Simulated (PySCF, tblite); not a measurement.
# C₆H₁₂AsN: geometry, infrared bands, NMR shifts, electronic excitations and core binding energies, part 2 of 2

tblite 0.8.0 and PySCF 2.14.0. Atoms count from 0.

### Step 7. Nuclear shieldings: KT3/pcSseg-1

What the job is given:

```
{"job": {"kind": "nmr", "xc": "KT3", "basis": "pcSseg-1", "pop": false}, "charge": 0, "multiplicity": 1}
C      2.794234     0.386806     0.367029
N      1.560541     0.181430     0.525867
C      0.764711    -0.180577    -0.625393
C     -0.300923     0.896628    -0.864609
C     -1.271466     1.110608     0.292355
C     -2.153485    -0.093285     0.589486
As    -1.174047    -1.753879     1.027468
C      0.162148    -1.571459    -0.421044
H      3.303659     0.298916    -0.615490
H      3.417347     0.665926     1.229411
H      1.403321    -0.224643    -1.536006
H     -0.858982     0.625657    -1.778443
H      0.217559     1.843788    -1.085627
H     -1.910027     1.980327     0.057320
H     -0.695455     1.378334     1.192745
H     -2.791745    -0.335625    -0.278108
H     -2.835650     0.110032     1.429838
H     -0.301016    -1.113154     2.100922
H      0.960662    -2.306346    -0.234315
H     -0.346097    -1.884477    -1.347693
```

Level: GIAO KT3/pcSseg-1 NMR shielding, non-relativistic, gas phase.

What it wrote:

```text
coarse grid: 73200 points
cycle   1  E = -2539.1491498720  dE = -1.695e-01  |g| = 7.112e-01  |ddm| = 4.084e+00
cycle   2  E = -2538.8406898404  dE =  3.085e-01  |g| = 1.242e+00  |ddm| = 2.050e+00
cycle   3  E = -2539.2253404691  dE = -3.847e-01  |g| = 3.516e-01  |ddm| = 1.624e+00
cycle   4  E = -2539.2495149019  dE = -2.417e-02  |g| = 1.559e-01  |ddm| = 3.430e-01
cycle   5  E = -2539.2551792811  dE = -5.664e-03  |g| = 3.440e-02  |ddm| = 1.461e-01
cycle   6  E = -2539.2554764160  dE = -2.971e-04  |g| = 1.142e-02  |ddm| = 5.206e-02
cycle   7  E = -2539.2555072047  dE = -3.079e-05  |g| = 1.850e-03  |ddm| = 1.310e-02
cycle   8  E = -2539.2555080576  dE = -8.529e-07  |g| = 7.014e-04  |ddm| = 2.623e-03
final grid: 155784 points
cycle   9  E = -2539.2556780852  dE = -7.014e-07  |g| = 1.101e-03  |ddm| = 5.971e-03
cycle  10  E = -2539.2556775881  dE =  4.971e-07  |g| = 1.830e-03  |ddm| = 2.579e-03
cycle  11  E = -2539.2556783184  dE = -7.303e-07  |g| = 4.119e-04  |ddm| = 1.680e-03
cycle  12  E = -2539.2556783560  dE = -3.768e-08  |g| = 7.520e-05  |ddm| = 3.745e-04
cycle  13  E = -2539.2556783574  dE = -1.354e-09  |g| = 2.520e-05  |ddm| = 1.002e-04
cycle  14  E = -2539.2556783576  dE = -1.487e-10  |g| = 8.090e-06  |ddm| = 3.245e-05
converged SCF energy = -2539.2556783576

GIAO shielding tensors (ppm)
atom      isotropic    diamagn.    paramagn.     s11        s22        s33       span
  0 C       42.421     253.561    -211.140    -43.482     62.347    108.397    151.879
  1 N     -128.913     328.985    -457.898   -455.030   -173.487    241.779    696.809
  2 C      111.364     247.703    -136.339     83.337    104.182    146.572     63.235
  3 C      142.356     246.969    -104.613    134.946    140.412    151.710     16.764
  4 C      155.510     245.607     -90.098    144.823    153.653    168.052     23.229
  5 C      157.836     247.424     -89.588    147.125    158.539    167.844     20.719
  6 As    1541.339    2877.591   -1336.252   1455.673   1507.964   1660.380    204.707
  7 C      151.960     247.128     -95.168    139.355    149.558    166.968     27.613
  8 H       23.826      30.095      -6.270     20.402     23.824     27.251      6.849
  9 H       24.365      29.299      -4.934     22.454     23.612     27.030      4.577
 10 H       28.279      33.167      -4.887     24.819     27.863     32.156      7.336
 11 H       29.561      31.542      -1.982     26.603     27.812     34.266      7.663
 12 H       29.839      31.161      -1.322     25.405     28.511     35.602     10.197
 13 H       29.612      28.468       1.143     24.101     27.756     36.979     12.878
 14 H       28.757      30.418      -1.661     25.969     27.018     33.284      7.314
 15 H       29.915      29.508       0.407     25.561     28.439     35.747     10.186
 16 H       29.742      28.337       1.405     24.728     27.715     36.782     12.054
 17 H       27.019      28.981      -1.961     21.340     23.575     36.143     14.803
 18 H       30.104      30.154      -0.050     25.023     28.617     36.673     11.650
 19 H       29.505      30.628      -1.123     25.396     28.131     34.989      9.593
```

It took 58 s on 1 thread of Arm Neoverse V2, shared host; peak memory 0.99 GiB.

In short: δ C0 139.9, C2 70.9, C3 39.9, C7 30.3, H8 7.49, H9 6.95 ppm.

### Step 8. X-ray photoelectron lines: SCAN, X2C

Settings changed since step 7:

```diff
@@ -1,2 +1,2 @@
-{"job": {"kind": "nmr", "xc": "KT3", "basis": "pcSseg-1", "pop": false}, "charge": 0, "multiplicity": 1}
+{"job": {"kind": "xps"}, "charge": 0, "multiplicity": 1}
 C      2.794234     0.386806     0.367029
```

With the program's defaults for keys left out, this is: delta-SCF UKS SCAN, pcX-2 on the ionised atom, pcseg-1 elsewhere, spin-free X2C.

What it wrote:

```text
ground state, core basis on atom 0 (C), 216 functions
  cycle   1  E = -2545.84203710  |g| = 5.61e-01
  cycle   2  E = -2545.67222582  |g| = 9.69e-01
  cycle   3  E = -2545.91759534  |g| = 2.28e-01
  cycle   4  E = -2545.92890949  |g| = 7.03e-02
  cycle   5  E = -2545.92998705  |g| = 2.36e-02
  cycle   6  E = -2545.93012674  |g| = 7.16e-03
  cycle   7  E = -2545.93013886  |g| = 1.40e-03
  cycle   8  E = -2545.93014020  |g| = 5.89e-04
  cycle   9  E = -2545.93014106  |g| = 1.78e-04
  E(ground) = -2545.85068306 Eh
hole in C 1s of atom 0
  cycle   1  E = -2534.64233599  |g| = 1.50e+00
  cycle   2  E = -2532.62507184  |g| = 2.21e+00
  cycle   3  E = -2534.86506951  |g| = 7.65e-01
  cycle   4  E = -2535.08938609  |g| = 5.30e-01
  cycle   5  E = -2535.19396998  |g| = 2.25e-01
  cycle   6  E = -2535.21746448  |g| = 5.80e-02
  cycle   7  E = -2535.21927489  |g| = 1.33e-02
  cycle   8  E = -2535.21924751  |g| = 1.52e-02
  cycle   9  E = -2535.21939910  |g| = 2.58e-03
  cycle  10  E = -2535.21940335  |g| = 2.35e-03
  cycle  11  E = -2535.21940628  |g| = 2.72e-03
  cycle  12  E = -2535.21941352  |g| = 7.77e-04
  cycle  13  E = -2535.21941167  |g| = 1.79e-03
  cycle  14  E = -2535.21941410  |g| = 1.12e-03
  cycle  15  E = -2535.21941206  |g| = 6.90e-04
  cycle  16  E = -2535.21941570  |g| = 3.84e-04
  E(ion) = -2535.13901637 Eh   <S^2> = 0.8592   hole on atom = 1.000   binding energy = 291.479 eV
ground state, core basis on atom 1 (N), 216 functions
  cycle   1  E = -2545.94040369  |g| = 7.56e-02
  cycle   2  E = -2545.93993847  |g| = 5.20e-02
  cycle   3  E = -2545.93963243  |g| = 6.38e-02
  cycle   4  E = -2545.94053251  |g| = 8.12e-03
  cycle   5  E = -2545.94054849  |g| = 9.16e-04
  cycle   6  E = -2545.94054800  |g| = 3.88e-04
  E(ground) = -2545.85996479 Eh
hole in N 1s of atom 1
  cycle   1  E = -2530.35183666  |g| = 1.86e+00
  cycle   2  E = -2528.14296780  |g| = 2.52e+00
  cycle   3  E = -2530.70135524  |g| = 7.48e-01
  cycle   4  E = -2530.02822597  |g| = 9.43e-01
  cycle   5  E = -2530.99234054  |g| = 3.18e-01
  cycle   6  E = -2531.04799894  |g| = 1.76e-01
  cycle   7  E = -2531.06872685  |g| = 3.34e-02
  cycle   8  E = -2531.06887450  |g| = 2.36e-02
  cycle   9  E = -2531.06933558  |g| = 1.15e-02
  cycle  10  E = -2531.06941998  |g| = 4.88e-03
  cycle  11  E = -2531.06943956  |g| = 2.16e-03
  cycle  12  E = -2531.06940875  |g| = 5.73e-03
  cycle  13  E = -2531.06944291  |g| = 1.28e-03
  cycle  14  E = -2531.06944275  |g| = 7.00e-04
  cycle  15  E = -2531.06944450  |g| = 2.06e-04
  E(ion) = -2530.98794030 Eh   <S^2> = 0.8125   hole on atom = 1.000   binding energy = 404.688 eV
ground state, core basis on atom 2 (C), 216 functions
  cycle   1  E = -2545.92978858  |g| = 5.81e-02
  cycle   2  E = -2545.92962231  |g| = 3.11e-02
  cycle   3  E = -2545.92932328  |g| = 4.70e-02
  cycle   4  E = -2545.92984669  |g| = 5.58e-03
  cycle   5  E = -2545.92985215  |g| = 4.83e-04
  E(ground) = -2545.85004432 Eh
hole in C 1s of atom 2
  cycle   1  E = -2534.64886277  |g| = 1.52e+00
  cycle   2  E = -2532.90310126  |g| = 2.45e+00
  cycle   3  E = -2535.10078467  |g| = 5.06e-01
  cycle   4  E = -2535.12930122  |g| = 4.45e-01
  cycle   5  E = -2535.22308510  |g| = 1.24e-01
  cycle   6  E = -2535.22882433  |g| = 4.58e-02
  cycle   7  E = -2535.22981652  |g| = 1.07e-02
  cycle   8  E = -2535.22987746  |g| = 5.60e-03
  cycle   9  E = -2535.22989802  |g| = 1.98e-03
  cycle  10  E = -2535.22990439  |g| = 1.31e-03
  cycle  11  E = -2535.22990735  |g| = 8.72e-04
  cycle  12  E = -2535.22990930  |g| = 4.70e-04
  E(ion) = -2535.14892983 Eh   <S^2> = 0.7734   hole on atom = 1.000   binding energy = 291.192 eV
ground state, core basis on atom 3 (C), 216 functions
  cycle   1  E = -2545.92862862  |g| = 5.82e-02
  cycle   2  E = -2545.92858734  |g| = 2.22e-02
  cycle   3  E = -2545.92858483  |g| = 2.25e-02
  cycle   4  E = -2545.92869333  |g| = 6.70e-03
  cycle   5  E = -2545.92870195  |g| = 6.13e-04
  cycle   6  E = -2545.92870260  |g| = 1.93e-04
  E(ground) = -2545.84888263 Eh
hole in C 1s of atom 3
  cycle   1  E = -2534.68336410  |g| = 1.52e+00
  cycle   2  E = -2533.80691888  |g| = 1.96e+00
  cycle   3  E = -2535.19485994  |g| = 3.80e-01
  cycle   4  E = -2535.22642309  |g| = 2.54e-01
  cycle   5  E = -2535.25466834  |g| = 9.71e-02
  cycle   6  E = -2535.25864042  |g| = 3.02e-02
  cycle   7  E = -2535.25902734  |g| = 7.72e-03
  cycle   8  E = -2535.25905386  |g| = 4.03e-03
  cycle   9  E = -2535.25906274  |g| = 1.58e-03
  cycle  10  E = -2535.25906845  |g| = 7.87e-04
  cycle  11  E = -2535.25906746  |g| = 3.83e-04
  E(ion) = -2535.17796768 Eh   <S^2> = 0.7690   hole on atom = 1.000   binding energy = 290.370 eV
ground state, core basis on atom 4 (C), 216 functions
  cycle   1  E = -2545.92849299  |g| = 5.82e-02
  cycle   2  E = -2545.92843832  |g| = 2.32e-02
  cycle   3  E = -2545.92845253  |g| = 2.22e-02
  cycle   4  E = -2545.92856294  |g| = 6.21e-03
  cycle   5  E = -2545.92857344  |g| = 6.59e-04
  cycle   6  E = -2545.92857449  |g| = 2.08e-04
  E(ground) = -2545.84884301 Eh
hole in C 1s of atom 4
  cycle   1  E = -2534.68827517  |g| = 1.51e+00
  cycle   2  E = -2533.63201491  |g| = 2.05e+00
  cycle   3  E = -2535.18936750  |g| = 3.85e-01
  cycle   4  E = -2535.23745755  |g| = 2.12e-01
  cycle   5  E = -2535.25973638  |g| = 7.80e-02
  cycle   6  E = -2535.26199553  |g| = 3.58e-02
  cycle   7  E = -2535.26253565  |g| = 1.30e-02
  cycle   8  E = -2535.26261767  |g| = 4.39e-03
  cycle   9  E = -2535.26263253  |g| = 1.55e-03
  cycle  10  E = -2535.26262990  |g| = 9.83e-04
  cycle  11  E = -2535.26263198  |g| = 5.23e-04
  cycle  12  E = -2535.26263135  |g| = 1.48e-04
  E(ion) = -2535.18199382 Eh   <S^2> = 0.7698   hole on atom = 1.000   binding energy = 290.260 eV
ground state, core basis on atom 5 (C), 216 functions
  cycle   1  E = -2545.92884846  |g| = 5.80e-02
  cycle   2  E = -2545.92879766  |g| = 2.26e-02
  cycle   3  E = -2545.92879083  |g| = 2.29e-02
  cycle   4  E = -2545.92891610  |g| = 5.43e-03
  cycle   5  E = -2545.92892399  |g| = 9.48e-04
  cycle   6  E = -2545.92892221  |g| = 2.79e-04
  E(ground) = -2545.84963324 Eh
hole in C 1s of atom 5
  cycle   1  E = -2534.68353535  |g| = 1.52e+00
  cycle   2  E = -2533.50354542  |g| = 2.09e+00
  cycle   3  E = -2535.19412137  |g| = 3.95e-01
  cycle   4  E = -2535.24779263  |g| = 2.12e-01
  cycle   5  E = -2535.26488100  |g| = 1.27e-01
  cycle   6  E = -2535.27218477  |g| = 2.98e-02
  cycle   7  E = -2535.27260029  |g| = 1.06e-02
  cycle   8  E = -2535.27266163  |g| = 4.69e-03
  cycle   9  E = -2535.27267533  |g| = 1.89e-03
  cycle  10  E = -2535.27267773  |g| = 1.05e-03
  cycle  11  E = -2535.27267860  |g| = 3.89e-04
  E(ion) = -2535.19222546 Eh   <S^2> = 0.7723   hole on atom = 1.000   binding energy = 290.003 eV
ground state, core basis on atom 7 (C), 216 functions
  cycle   1  E = -2545.92927946  |g| = 5.71e-02
  cycle   2  E = -2545.92923571  |g| = 2.03e-02
  cycle   3  E = -2545.92917763  |g| = 2.48e-02
  cycle   4  E = -2545.92934077  |g| = 3.30e-03
  cycle   5  E = -2545.92934149  |g| = 9.21e-04
  cycle   6  E = -2545.92934527  |g| = 3.35e-04
  E(ground) = -2545.84945383 Eh
hole in C 1s of atom 7
  cycle   1  E = -2534.67846827  |g| = 1.52e+00
  cycle   2  E = -2533.60204827  |g| = 2.05e+00
  cycle   3  E = -2535.18914171  |g| = 4.11e-01
  cycle   4  E = -2535.23756808  |g| = 2.50e-01
  cycle   5  E = -2535.26379459  |g| = 1.19e-01
  cycle   6  E = -2535.26994142  |g| = 3.16e-02
  cycle   7  E = -2535.27038201  |g| = 1.00e-02
  cycle   8  E = -2535.27043140  |g| = 4.04e-03
  cycle   9  E = -2535.27044111  |g| = 1.59e-03
  cycle  10  E = -2535.27044361  |g| = 9.00e-04
  cycle  11  E = -2535.27044511  |g| = 4.19e-04
  E(ion) = -2535.18962269 Eh   <S^2> = 0.7721   hole on atom = 1.000   binding energy = 290.069 eV
```

Wall time 3 min (1 thread of Arm Neoverse V2, shared host); peak memory 0.7 GiB.

The holes in one table. −ε is the ground-state orbital energy:

```csv
hole,stands for,environment,ΔSCF (eV),−ε (eV),⟨S²⟩
C1s on C0,C0,C=N carbon,291.48 (doubtful),274.8,0.859
N1s on N1,N1,imine nitrogen,404.69,386.0,0.813
C1s on C2,C2,sp3 CH bonded to N,291.19,274.6,0.773
C1s on C3,C3,sp3 CH2 in a ring,290.37,273.6,0.769
C1s on C4,C4,sp3 CH2 in a ring,290.26,273.5,0.770
C1s on C5,C5,sp3 CH2 bonded to As,290.00,273.6,0.772
C1s on C7,C7,sp3 CH2 bonded to As,290.07,273.8,0.772
```

Doubtful: the ion did not converge, its hole moved, or its ⟨S²⟩ is well above 0.75.

### Step 9. Side by side: NMR shifts

Shifts (ppm) of some atoms, chosen among heavy atoms and hydrogens apart, with basis size and wall time:

```csv
run,C0,C4,C5,H8,H9,N1,As6,functions,time
PBE0/pcSseg-1,154.1,24.2,21.9,7.68,7.22,430.0,331,220,58 s
KT3/pcSseg-1,139.9,26.8,24.5,7.49,6.95,390.9,339,220,58 s
```

### Step 10. Outcome

What follows sums up all 2 parts.

```
                                                    quantity                                                                       value
                   strongest single infrared mode (GFN2-xTB)                                                       1972 cm⁻¹, 574 km/mol
                                zero-point energy (GFN2-xTB)                                                              103.8 kcal/mol
                                                 point group                                                                          C1
                        rotational constants (main isotopes)                                                        2.20, 1.06, 0.85 GHz
                      13C shifts against TMS (PBE0/pcSseg-1)                                     154.1, 70.8, 38.6, 28.8, 24.2, 21.9 ppm
                       1H shifts against TMS (PBE0/pcSseg-1)  7.68, 7.22, 4.39, 3.08, 2.44, 1.66, 1.63, 1.59, 1.50, 1.40, 1.30, 1.15 ppm
                      15N shifts against NH3 (PBE0/pcSseg-1)                                                                   430.0 ppm
                    75As shifts against AsH3 (PBE0/pcSseg-1)                                                                     331 ppm
                       surface potential, least and greatest                                                          -1.36 V and 0.87 V
                        lowest singlet (CAM-B3LYP/def2-SVPD)                                                 4.83 eV (257 nm), f = 0.001
                    brightest single state of those computed                                                 state 5, 6.98 eV, f = 0.135
                                              lowest triplet                                                                     4.04 eV
                           vertical ionisation energy (ΔSCF)                                                                     8.63 eV
C1s binding energies, SCAN/pcX-2 (standing for 5 of 6 atoms)                    C2 291.19, C3 290.37, C4 290.26, C7 290.07, C5 290.00 eV
                            N1s binding energies, SCAN/pcX-2                                                                N1 404.69 eV
                                    range of the shift of N1                                                          390.9 to 430.0 ppm
```

In words: Relaxing lowered the energy by 1.079 eV in 111 steps; the close pair that moved most is As6–H17, from 1.583 to 1.497 Å (GFN2-xTB). No mode is imaginary among the 54: a minimum at this level. The strongest single mode, at 1972 cm⁻¹, moves mainly H17. Unscaled tight-binding wavenumbers are off by several per cent, some by more. Its intensities can rank the bands wrongly. Over 7 steps the energy fell by 0.213 eV; of the close pairs, C0–H8 changed most, 1.072 to 1.110 Å (PBE0/def2-SVP). At PBE0/pcSseg-1: The largest span, 793 ppm, is at N1, where the paramagnetic term is -493 ppm. By nearest atom (PBE0/pcSseg-1), the HOMO sits on As6 60 %; H17 10 % and the LUMO on N1 36 %; C0 34 %. The lowest singlet, at 4.83 eV, is HOMO−1→LUMO 0.91 and is dark; of the 10 states computed, the strongest absorption comes from state 5 at 6.98 eV. The lowest triplet lies 0.80 eV below the lowest singlet (triplets in Tamm-Dancoff, singlets in full TDDFT). ΔSCF puts the ionisation energy at 8.63 eV, 0.77 eV above −ε(HOMO). The C1s levels kept as sound span 1.19 eV, from C5 (sp3 CH2 bonded to As) up to C2 (sp3 CH bonded to N). Only 5 of the 6 C atoms are covered by sound results. Across the 2 runs the shift of N1 moves most, between 390.9 (KT3/pcSseg-1) and 430.0 ppm (PBE0/pcSseg-1). Spin-orbit coupling is left out, which matters for shieldings and couplings at and beside the heavy atoms.
